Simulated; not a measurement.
# F4H2OW: molecular dynamics

Aim: follow the molecule's vibrations and see whether its bonds hold. The start is relaxed first. Runs: 150 steps of 0.25 fs at constant energy, with velocities drawn for 300 K; 150 steps of 1 fs at constant energy, with velocities drawn for 3000 K.

Method: RKS r2SCAN-D4/def2-SVP.

### 1 The system as given

Bond lengths: W1–H2 1.720 Å, W1–F3 1.850 Å, W1–F4 1.850 Å, W1–O5 1.940 Å, O5–H6 1.010 Å, W1–F7 1.850 Å, W1–F8 1.850 Å. Angles (14 of 16 angles, heavy atoms first): F3–W1–F4 90.0°, F3–W1–O5 180.0°, F3–W1–F7 90.0°, F3–W1–F8 90.0°, F4–W1–O5 90.0°, F4–W1–F7 180.0°, F4–W1–F8 90.0°, O5–W1–F7 90.0°, O5–W1–F8 90.0°, F7–W1–F8 90.0°, H2–W1–F3 90.0°, H2–W1–F4 90.0°, H2–W1–O5 90.0°, H2–W1–F7 90.0°.

Structure file:

```xyz
8

W     0.0000    0.0000    0.0000
H     0.0000    0.0000    1.7200
F     1.8500    0.0000    0.0000
F     0.0000    1.8500    0.0000
O    -1.9400    0.0000    0.0000
H    -2.2771   -0.1263    0.9437
F     0.0000   -1.8500    0.0000
F     0.0000    0.0000   -1.8500
```

### 2 Relaxing the start

File input.yaml:

```yaml
crystal:
  periodic: [false, false, false]
  atoms:
    - { symbol: W, position_ang: [0.0, 0.0, 0.0] }
    - { symbol: H, position_ang: [0.0, 0.0, 1.72] }
    - { symbol: F, position_ang: [1.85, 0.0, 0.0] }
    - { symbol: F, position_ang: [0.0, 1.85, 0.0] }
    - { symbol: O, position_ang: [-1.94, 0.0, 0.0] }
    - { symbol: H, position_ang: [-2.2771, -0.1263, 0.9437] }
    - { symbol: F, position_ang: [0.0, -1.85, 0.0] }
    - { symbol: F, position_ang: [0.0, 0.0, -1.85] }
basis:
  gaussian: { orbitals: def2-SVP }
hamiltonian:
  xc: r2scan
  dispersion: d4
relax:
  f_tol: 0.02
  max_steps: 40
output:
  orbitals: {}
```

On the command line:

```console
> dft run input.yaml --threads 2 --pin off --max-ram 3072MiB --backend cpu --events-out ev --progress --plain --runs-dir out
```

The log of the run (excerpt; [...] marks lines left out):

```text
Warning: RAYON_NUM_THREADS=2 ignored (pool sized by the plan → 2); use --threads N
[...]
Functional definition: r2SCAN
[...]
1158 factors; their error is unknown
[...]
mean field -14763.11939462 eV, -542.5346309506 hartree, gradient 3.4e-5 eV, S^2 0.000000; 0 other end points of the search recorded, 0 dependent functions left out
[...]
reference -14763.11942112 eV, -542.5346319243 hartree; 30, 30 occupied and 82, 82 virtual orbitals, 1158 factors
relax step   1: F+E_penalty+E_count = -14763.15766135 eV  Δ(F+E_penalty+E_count) = +0.000e0 eV  max|allowed force component| = 2.393e0 eV/Å  Δτ_max = 0.0000 Å  (33 SCF iters, accepted)
[...]
relax step   5: F+E_penalty+E_count = -14763.74462712 eV  Δ(F+E_penalty+E_count) = -1.676e-2 eV  max|allowed force component| = 4.339e-1 eV/Å  Δτ_max = 0.0552 Å  (33 SCF iters, accepted)
[...]
relax step   9: F+E_penalty+E_count = -14763.81877162 eV  Δ(F+E_penalty+E_count) = -3.905e-2 eV  max|allowed force component| = 1.396e-1 eV/Å  Δτ_max = 0.1716 Å  (37 SCF iters, accepted)
[...]
relax step  13: F+E_penalty+E_count = -14763.86358674 eV  Δ(F+E_penalty+E_count) = -9.920e-4 eV  max|allowed force component| = 3.808e-1 eV/Å  Δτ_max = 0.0623 Å  (33 SCF iters, accepted)
[...]
relax step  15: F+E_penalty+E_count = -14763.86748648 eV  Δ(F+E_penalty+E_count) = -5.770e-4 eV  max|allowed force component| = 2.140e-2 eV/Å  Δτ_max = 0.0184 Å  (32 SCF iters, accepted)
[...]
relax step  16: F+E_penalty+E_count = -14763.86760901 eV  Δ(F+E_penalty+E_count) = -1.225e-4 eV  max|allowed force component| = 1.410e-2 eV/Å  Δτ_max = 0.0097 Å  (33 SCF iters, accepted)
1158 factors; their error is unknown
mean field -14763.82949158 eV, -542.5607265326 hartree, gradient 1.3e-5 eV, S^2 0.000000; 1 other end points of the search recorded, 0 dependent functions left out
[...]
reference -14763.82951753 eV, -542.5607274862 hartree; 30, 30 occupied and 82, 82 virtual orbitals, 1158 factors
Total energy: -14763.86763496 eV, -542.5621282757 hartree
Atom 0 at     0.008315    -0.020236    -0.098430 Å, force     0.002355    -0.014096    -0.009507 eV/Å
Atom 1 at    -0.296113     0.566581     1.469117 Å, force    -0.005723     0.006655     0.001647 eV/Å
Atom 2 at     1.683510    -0.205892     0.697908 Å, force     0.002767    -0.003773     0.000077 eV/Å
Atom 3 at     0.535337     1.758674    -0.290704 Å, force    -0.003613     0.001994     0.003619 eV/Å
Atom 4 at    -1.815823    -0.341812     0.204916 Å, force     0.006136     0.006534     0.002657 eV/Å
Atom 5 at    -2.228938    -0.314632     1.079699 Å, force     0.001656    -0.001087    -0.004928 eV/Å
Atom 6 at     0.264284    -1.844325    -0.375155 Å, force    -0.000311     0.007172    -0.000901 eV/Å
Atom 7 at    -0.517673     0.275340    -1.873650 Å, force    -0.003267    -0.003400     0.007335 eV/Å
Dipole moment:    -0.408141    -0.071647     0.445528 e Å
```

It took 94 s on 2 threads of Arm Neoverse V1, shared host; peak memory 0.19 GiB.

Relaxation path:

```tsv
step	energy from step 1 (eV)	largest force component (eV/Å)
1	0.0000	2.3928
2	-0.4043	1.0405
3	-0.5158	1.1269
4	-0.5702	0.6122
5	-0.5870	0.4339
6	-0.5991	0.2111
7	-0.6033	0.5914
8	-0.6221	0.3854
9	-0.6611	0.1396
10	-0.6699	0.6019
11	-0.6963	0.3091
12	-0.7049	0.2237
13	-0.7059	0.3808
14	-0.7092	0.0732
15	-0.7098	0.0214
16	-0.7099	0.0141
```

Step 1 is the start.

After: Bond lengths: W1–H2 1.701 Å, W1–F3 1.864 Å, W1–F4 1.865 Å, W1–O5 1.877 Å, O5–H6 0.968 Å, W1–F7 1.863 Å, W1–F8 1.875 Å. Angles (14 of 16 angles, heavy atoms first): F3–W1–F4 83.4°, F3–W1–O5 141.9°, F3–W1–F7 80.9°, F3–W1–F8 132.2°, F4–W1–O5 117.0°, F4–W1–F7 151.6°, F4–W1–F8 80.3°, O5–W1–F7 89.4°, O5–W1–F8 84.7°, F7–W1–F8 93.0°, H2–W1–F3 78.6°, H2–W1–F4 79.4°, H2–W1–O5 74.7°, H2–W1–F7 120.0°.

### 3 Run 1

150 steps of 0.25 fs at constant energy, with velocities drawn for 300 K, from the relaxed start.

File input.yaml:

```yaml
crystal:
  periodic: [false, false, false]
  atoms:
    - { symbol: W, position_ang: [0.008315, -0.020236, -0.09843] }
    - { symbol: H, position_ang: [-0.296113, 0.566581, 1.469117] }
    - { symbol: F, position_ang: [1.68351, -0.205892, 0.697908] }
    - { symbol: F, position_ang: [0.535337, 1.758674, -0.290704] }
    - { symbol: O, position_ang: [-1.815823, -0.341812, 0.204916] }
    - { symbol: H, position_ang: [-2.228938, -0.314632, 1.079699] }
    - { symbol: F, position_ang: [0.264284, -1.844325, -0.375155] }
    - { symbol: F, position_ang: [-0.517673, 0.27534, -1.87365] }
basis:
  gaussian: { orbitals: def2-SVP }
hamiltonian:
  xc: r2scan
  dispersion: d4
md:
  timestep: 0.25
  n_steps: 150
  ensemble: nve
  temperature: 300.0
  initial_velocities: maxwell_boltzmann
  seed: 404120
```

On the command line:

```console
> dft run input.yaml --threads 2 --pin off --max-ram 3072MiB --backend cpu --events-out ev --progress --plain --runs-dir out
```

The log of the run (excerpt; [...] marks lines left out):

```text
Warning: RAYON_NUM_THREADS=2 ignored (pool sized by the plan → 2); use --threads N
[...]
Functional definition: r2SCAN
[...]
1158 factors; their error is unknown
[...]
mean field -14763.82944984 eV, -542.5607249987 hartree, gradient 1.2e-5 eV, S^2 0.000000; 0 other end points of the search recorded, 0 dependent functions left out
[...]
reference -14763.82947579 eV, -542.5607259523 hartree; 30, 30 occupied and 82, 82 virtual orbitals, 1158 factors
md step     0: t =     0.00 fs  T =   300.0 K  F+E_penalty+E_count = -14763.86756727 eV  E_kin = 0.232668 eV  conserved = -14763.63489927 eV  (32 SCF iters)
[...]
md step    19: t =     4.75 fs  T =   200.9 K  F+E_penalty+E_count = -14763.79057836 eV  E_kin = 0.155779 eV  conserved = -14763.63479966 eV  (35 SCF iters, 3 dispersion substeps)
[...]
md step    38: t =     9.50 fs  T =   177.5 K  F+E_penalty+E_count = -14763.77252540 eV  E_kin = 0.137663 eV  conserved = -14763.63486249 eV  (34 SCF iters, 3 dispersion substeps)
[...]
md step    57: t =    14.25 fs  T =   140.9 K  F+E_penalty+E_count = -14763.74411680 eV  E_kin = 0.109307 eV  conserved = -14763.63480935 eV  (34 SCF iters, 3 dispersion substeps)
[...]
md step    74: t =    18.50 fs  T =   167.3 K  F+E_penalty+E_count = -14763.76455772 eV  E_kin = 0.129746 eV  conserved = -14763.63481155 eV  (35 SCF iters, 3 dispersion substeps)
md step    75: t =    18.75 fs  T =   162.0 K  F+E_penalty+E_count = -14763.76047207 eV  E_kin = 0.125676 eV  conserved = -14763.63479586 eV  (35 SCF iters, 3 dispersion substeps)
```

### 4 More of the same log: dynamics from the start

Output, continued (excerpt; [...] marks lines left out):

```text
md step    76: t =    19.00 fs  T =   157.1 K  F+E_penalty+E_count = -14763.75661702 eV  E_kin = 0.121835 eV  conserved = -14763.63478178 eV  (35 SCF iters, 3 dispersion substeps)
[...]
md step    94: t =    23.50 fs  T =   178.9 K  F+E_penalty+E_count = -14763.77359501 eV  E_kin = 0.138777 eV  conserved = -14763.63481808 eV  (34 SCF iters, 3 dispersion substeps)
[...]
md step   112: t =    28.00 fs  T =   104.1 K  F+E_penalty+E_count = -14763.71551153 eV  E_kin = 0.080768 eV  conserved = -14763.63474371 eV  (36 SCF iters, 3 dispersion substeps)
[...]
md step   130: t =    32.50 fs  T =   131.1 K  F+E_penalty+E_count = -14763.73650265 eV  E_kin = 0.101673 eV  conserved = -14763.63482938 eV  (34 SCF iters, 3 dispersion substeps)
[...]
Total energy: -14763.71574813 eV, -542.5565465379 hartree
Atom 0 at     0.018600    -0.018627    -0.118219 Å, force    -1.022392    -0.102959     1.960986 eV/Å
Atom 1 at    -0.311539     0.627434     1.494037 Å, force     0.178484    -0.270038    -0.975005 eV/Å
Atom 2 at     1.597450    -0.218249     0.855442 Å, force     0.478372    -0.034345    -0.251776 eV/Å
Atom 3 at     0.574863     1.709585    -0.331959 Å, force     0.627060     1.126501    -0.155232 eV/Å
Atom 4 at    -1.766156    -0.376278     0.245670 Å, force    -1.086055    -0.142823     0.565803 eV/Å
Atom 5 at    -2.207728    -0.244571     1.112434 Å, force     0.424880    -0.114571    -0.604468 eV/Å
Atom 6 at     0.299216    -1.835715    -0.375512 Å, force     0.123952    -0.222935    -0.308486 eV/Å
Atom 7 at    -0.647732     0.334687    -1.835460 Å, force     0.275698    -0.238830    -0.231822 eV/Å
Dipole moment:    -0.375275    -0.008215     0.383518 e Å
```

Run time: 14 min. Hardware: 2 threads of Arm Neoverse V1, shared host; peak memory 0.18 GiB.

### 5 The trajectory

The trajectory, every 11 steps (energies from step 0):

```tsv
time (fs)	T (K)	potential energy change (meV/atom)	total energy change (meV/atom)
0.0	300	0.0	0.00
2.8	237	6.1	0.01
5.5	192	10.5	0.01
8.2	196	10.1	0.00
11.0	130	16.5	0.02
13.8	130	16.5	0.01
16.5	186	11.1	0.00
19.2	153	14.3	0.02
22.0	163	13.3	0.01
24.8	186	11.0	0.01
27.5	120	17.5	0.02
30.2	108	18.6	0.01
33.0	131	16.4	0.01
35.8	102	19.2	0.01
37.5	104	19.0	0.02
```

time (fs), T (K) and a bar:
```
      0.0        300 ##############################
      1.8        266 #########################
      3.2        226 ###################
      5.0        198 ###############
      6.5        188 ##############
      8.2        196 ###############
      9.8        170 ###########
     11.5        119 ####
     13.0        117 ####
     14.8        153 #########
     16.2        183 #############
     18.0        177 ############
     19.5        149 ########
     21.2        153 #########
     22.8        172 ###########
     24.5        186 #############
     26.0        172 ############
     27.8        111 ###
     29.2         92 
     31.0        121 ####
     32.5        131 ######
     34.2        124 #####
     35.8        102 #
     37.5        104 ##
```

### 6 Positions and forces

Positions (Å) and forces (eV/Å):

```xyz
8
time_fs=4.8 T=201 dE=0.0770
W     0.011   -0.023   -0.102   -0.552    1.334    0.590
H    -0.335    0.702    1.479    0.255   -0.659   -0.800
F     1.679   -0.214    0.726   -0.275    0.100   -0.115
F     0.538    1.781   -0.297   -0.043   -0.686   -0.056
O    -1.828   -0.346    0.207    0.541   -0.012   -0.027
H    -2.191   -0.252    1.098   -0.118   -0.016    0.068
F     0.273   -1.850   -0.373   -0.069    0.118    0.002
F    -0.544    0.290   -1.871    0.260   -0.179    0.340
8
time_fs=9.5 T=178 dE=0.0950
W     0.014   -0.025   -0.104   -0.323    1.153   -0.859
H    -0.329    0.715    1.355   -0.041   -0.209    0.486
F     1.672   -0.221    0.753   -0.390    0.191   -0.157
F     0.541    1.795   -0.305   -0.035   -1.022   -0.035
O    -1.834   -0.350    0.210    0.581    0.091    0.584
H    -2.169   -0.193    1.115   -0.011   -0.134   -0.431
F     0.280   -1.855   -0.370   -0.125    0.147    0.035
F    -0.568    0.303   -1.865    0.345   -0.216    0.377
8
time_fs=14.0 T=135 dE=0.1278
W     0.016   -0.025   -0.107   -0.196    0.793   -1.273
H    -0.329    0.686    1.321   -0.171    0.160    1.060
F     1.661   -0.225    0.777   -0.370    0.238   -0.210
F     0.543    1.798   -0.312   -0.022   -1.120    0.051
O    -1.831   -0.353    0.217    0.866   -0.057   -0.205
H    -2.168   -0.157    1.095   -0.295   -0.009    0.349
F     0.286   -1.858   -0.368   -0.152    0.216    0.008
F    -0.587    0.314   -1.855    0.341   -0.221    0.219
8
time_fs=18.8 T=162 dE=0.1071
W     0.018   -0.025   -0.112   -0.741    1.225    1.172
H    -0.350    0.665    1.454    0.316   -0.392   -0.707
F     1.646   -0.227    0.799   -0.203    0.218   -0.316
F     0.546    1.790   -0.319    0.026   -0.995    0.116
O    -1.818   -0.356    0.225    0.180    0.106    0.498
H    -2.207   -0.130    1.096    0.242   -0.247   -0.557
F     0.290   -1.859   -0.365   -0.133    0.334   -0.122
F    -0.603    0.322   -1.842    0.312   -0.249   -0.084
8
time_fs=23.5 T=179 dE=0.0940
W     0.019   -0.023   -0.116   -0.610    0.398    1.552
H    -0.316    0.579    1.473    0.143   -0.042   -0.592
F     1.628   -0.227    0.819    0.124    0.167   -0.332
F     0.548    1.770   -0.325    0.157   -0.492    0.172
O    -1.801   -0.359    0.234    0.377   -0.231   -0.822
H    -2.229   -0.137    1.056   -0.256    0.076    0.712
F     0.293   -1.856   -0.364   -0.089    0.297   -0.206
F    -0.616    0.327   -1.831    0.154   -0.173   -0.483
8
time_fs=28.0 T=104 dE=0.1521
W     0.019   -0.021   -0.117   -0.071   -0.953    0.179
H    -0.262    0.496    1.399   -0.393    0.722    0.959
F     1.613   -0.225    0.833    0.492    0.091   -0.255
F     0.552    1.746   -0.328    0.347    0.234    0.175
O    -1.782   -0.364    0.238   -0.812    0.094    0.521
H    -2.257   -0.151    1.072    0.490   -0.252   -0.547
F     0.295   -1.850   -0.365   -0.017    0.121   -0.252
F    -0.626    0.331   -1.825   -0.036   -0.058   -0.781
8
time_fs=32.8 T=131 dE=0.1311
W     0.019   -0.019   -0.118   -0.579   -0.741    1.441
H    -0.270    0.533    1.461   -0.150    0.252   -0.214
F     1.602   -0.222    0.846    0.618    0.012   -0.262
F     0.560    1.723   -0.330    0.541    0.860    0.027
O    -1.771   -0.369    0.244   -0.280   -0.294   -0.851
H    -2.232   -0.197    1.058   -0.274    0.095    0.811
F     0.297   -1.843   -0.368    0.059   -0.052   -0.307
F    -0.637    0.334   -1.826    0.064   -0.130   -0.645
8
time_fs=37.5 T=104 dE=0.1518
W     0.019   -0.019   -0.118   -1.022   -0.103    1.961
H    -0.311    0.627    1.494    0.178   -0.270   -0.975
F     1.597   -0.218    0.855    0.478   -0.034   -0.252
F     0.575    1.710   -0.332    0.627    1.127   -0.155
O    -1.766   -0.376    0.246   -1.086   -0.143    0.566
H    -2.208   -0.245    1.112    0.425   -0.115   -0.605
F     0.299   -1.836   -0.376    0.124   -0.223   -0.308
F    -0.648    0.335   -1.835    0.276   -0.239   -0.232
```

Reading of run 1. The temperature starts at 300 K and averages 136 K in the second half, where it ranges from 91 to 186 K. About half is expected from a start at a minimum: kinetic energy passes into potential energy until both shares match. The total energy strays from its start by at most 0.02 meV/atom, 0.1 % of the mean kinetic energy, which is good for a step of 0.25 fs. No bond forms or breaks.

(Part 1 of 2 ends here.)
